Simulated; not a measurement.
# CH5FSi + H2: a complex and its separated parts

Aim: how far the complex at one end of a reaction step lies below its separated, relaxed parts, level by level.

The runs use an electronic-structure code, Gaussian basis; PBE0-D4/def2-TZVP structures, single points in def2-TZVPP, no counterpoise correction.

Levels: SPW92, PBE-D4, BLYP-D4, r2SCAN-D4, B97M-V, PBE0-D4, B3LYP-D4, r2SCAN0-D4, BHLYP-D4, CAM-B3LYP-D4, wB97X-V, wB97M-V, B2PLYP, PBE-QIDH, RPA on PBE, Hartree-Fock, MP2, CCSD, CCSD(T).

Cores are frozen in the correlated methods. B3LYP uses VWN-RPA correlation. B2PLYP carries no dispersion term here.

79 further runs of the same task are left out: 1 that didn't finish, 78 set aside as unsound or not needed.

## Step 1: Where the work starts

The complex: 10 atoms, charge 0, spin multiplicity 1.

Atoms are counted from 1 here; the program's logs count them from 0.

Bond lengths: Si1–F2 1.606 Å, Si1–H3 1.485 Å, Si1–H4 1.485 Å, Si1–C5 1.853 Å, C5–H8 1.092 Å, C5–H9 1.094 Å, C5–H10 1.092 Å, H6–H7 0.747 Å. Angles: F2–Si1–H3 107.2°, F2–Si1–H4 107.2°, F2–Si1–C5 109.3°, H3–Si1–H4 109.8°, H3–Si1–C5 111.6°, H4–Si1–C5 111.6°, Si1–C5–H8 111.1°, Si1–C5–H9 109.9°, Si1–C5–H10 111.1°, H8–C5–H9 108.1°, H8–C5–H10 108.4°, H9–C5–H10 108.1°.

Coordinates:

```
Si   -0.3934   -0.7404   -0.9374
F     0.0254    0.6638   -1.5946
H     0.4355   -1.7904   -1.5816
H    -1.8258   -0.9644   -1.2576
C    -0.1061   -0.6717    0.8918
H     0.8983    2.5503    0.0298
H     1.1115    2.9435    0.6280
H    -0.7020    0.1187    1.3537
H    -0.3896   -1.6236    1.3500
H     0.9463   -0.4859    1.1178
```

Its parts: CH5FSi holds atoms 1, 2, 3, 4, 5, 8, 9, 10; H2 holds atoms 6, 7. Each part counts its atoms afresh in its own runs.

## Step 2: Relaxing CH5FSi alone

The input, relax-a/in.yaml:

```yaml
crystal:
  periodic: [false, false, false]
  atoms:
    - {symbol: Si, position_ang: [-0.393389, -0.740395, -0.937364]}
    - {symbol: F, position_ang: [0.025399, 0.663834, -1.594577]}
    - {symbol: H, position_ang: [0.435540, -1.790391, -1.581555]}
    - {symbol: H, position_ang: [-1.825816, -0.964446, -1.257584]}
    - {symbol: C, position_ang: [-0.106106, -0.671666, 0.891826]}
    - {symbol: H, position_ang: [-0.702028, 0.118691, 1.353712]}
    - {symbol: H, position_ang: [-0.389631, -1.623588, 1.350029]}
    - {symbol: H, position_ang: [0.946294, -0.485865, 1.117765]}
basis:
  gaussian: {orbitals: def2-TZVP}
hamiltonian: {xc: pbe0, dispersion: d4}
relax: {f_tol: 0.005, max_steps: 200}
```

Launch:

```bash
> dft run in.yaml --threads 2 --pin off --events-out ev --progress --plain --max-ram 4352MiB
```

After this run come: Relaxing H2 alone; SPW92/def2-TZVPP; PBE-D4/def2-TZVPP; BLYP-D4/def2-TZVPP; r2SCAN-D4/def2-TZVPP; B97M-V/def2-TZVPP; PBE0-D4/def2-TZVPP; B3LYP-D4/def2-TZVPP; r2SCAN0-D4/def2-TZVPP; BHLYP-D4/def2-TZVPP; CAM-B3LYP-D4/def2-TZVPP; wB97X-V/def2-TZVPP; wB97M-V/def2-TZVPP; B2PLYP/def2-TZVPP; PBE-QIDH/def2-TZVPP; RPA on PBE/def2-TZVPP; CCSD(T)/def2-TZVPP; Vibrations of CH5FSi; Vibrations of H2.

**Question.** What will these runs give? Wanted: complex less parts, CCSD(T)/def2-TZVPP; with zero-point energy; largest T1 diagnostic.

As calculated:

```
                              quantity         value
complex less parts, CCSD(T)/def2-TZVPP  -2.42 kJ/mol
                with zero-point energy  +1.45 kJ/mol
                 largest T1 diagnostic         0.010
```

At CCSD(T) the complex lies 2.42 kJ/mol below its parts. Among the functionals r2SCAN-D4 lands nearest to CCSD(T) (+0.01 kJ/mol) and SPW92 farthest (-3.26 kJ/mol). By rung, the mean size of the error is: LDA 3.26, GGA 1.02, meta-GGA 0.21, hybrid 0.69, range-separated hybrid 0.79, double hybrid 0.78 kJ/mol. PBE-D4 gives a relative energy 1.72 kJ/mol too low, an error of 71 % of the reference. No counterpoise was applied, and triple zeta lacks some correlation, so the CCSD(T) reference has a basis error of its own, and close matches with it are partly luck.

Run times: 136 of the runs behind this (inputs of 2 to 10 atoms) needed 0.26 s to 3.9 min of wall time each (median 3.5 s), on 2 threads (processor not recorded). For example: BLYP-D4/def2-TZVPP (7 runs, 2 to 10 atoms), 0.36 to 2.9 s each; B3LYP-D4/def2-TZVPP (7 runs, 2 to 10 atoms), 0.36 to 3.5 s each; r2SCAN-D4/def2-TZVPP (7 runs, 2 to 10 atoms), 0.81 to 4.2 s each; PBE0-D4/def2-TZVP relaxation (4 runs, 2 to 8 atoms), 0.71 to 16 s each; wB97X-V/def2-TZVPP (7 runs, 2 to 10 atoms), 0.66 to 9 s each; PBE0-D4/def2-TZVP (2 runs, 10 atoms), 80 s to 3.9 min each. This isn't a like-for-like benchmark. The program was a development build.
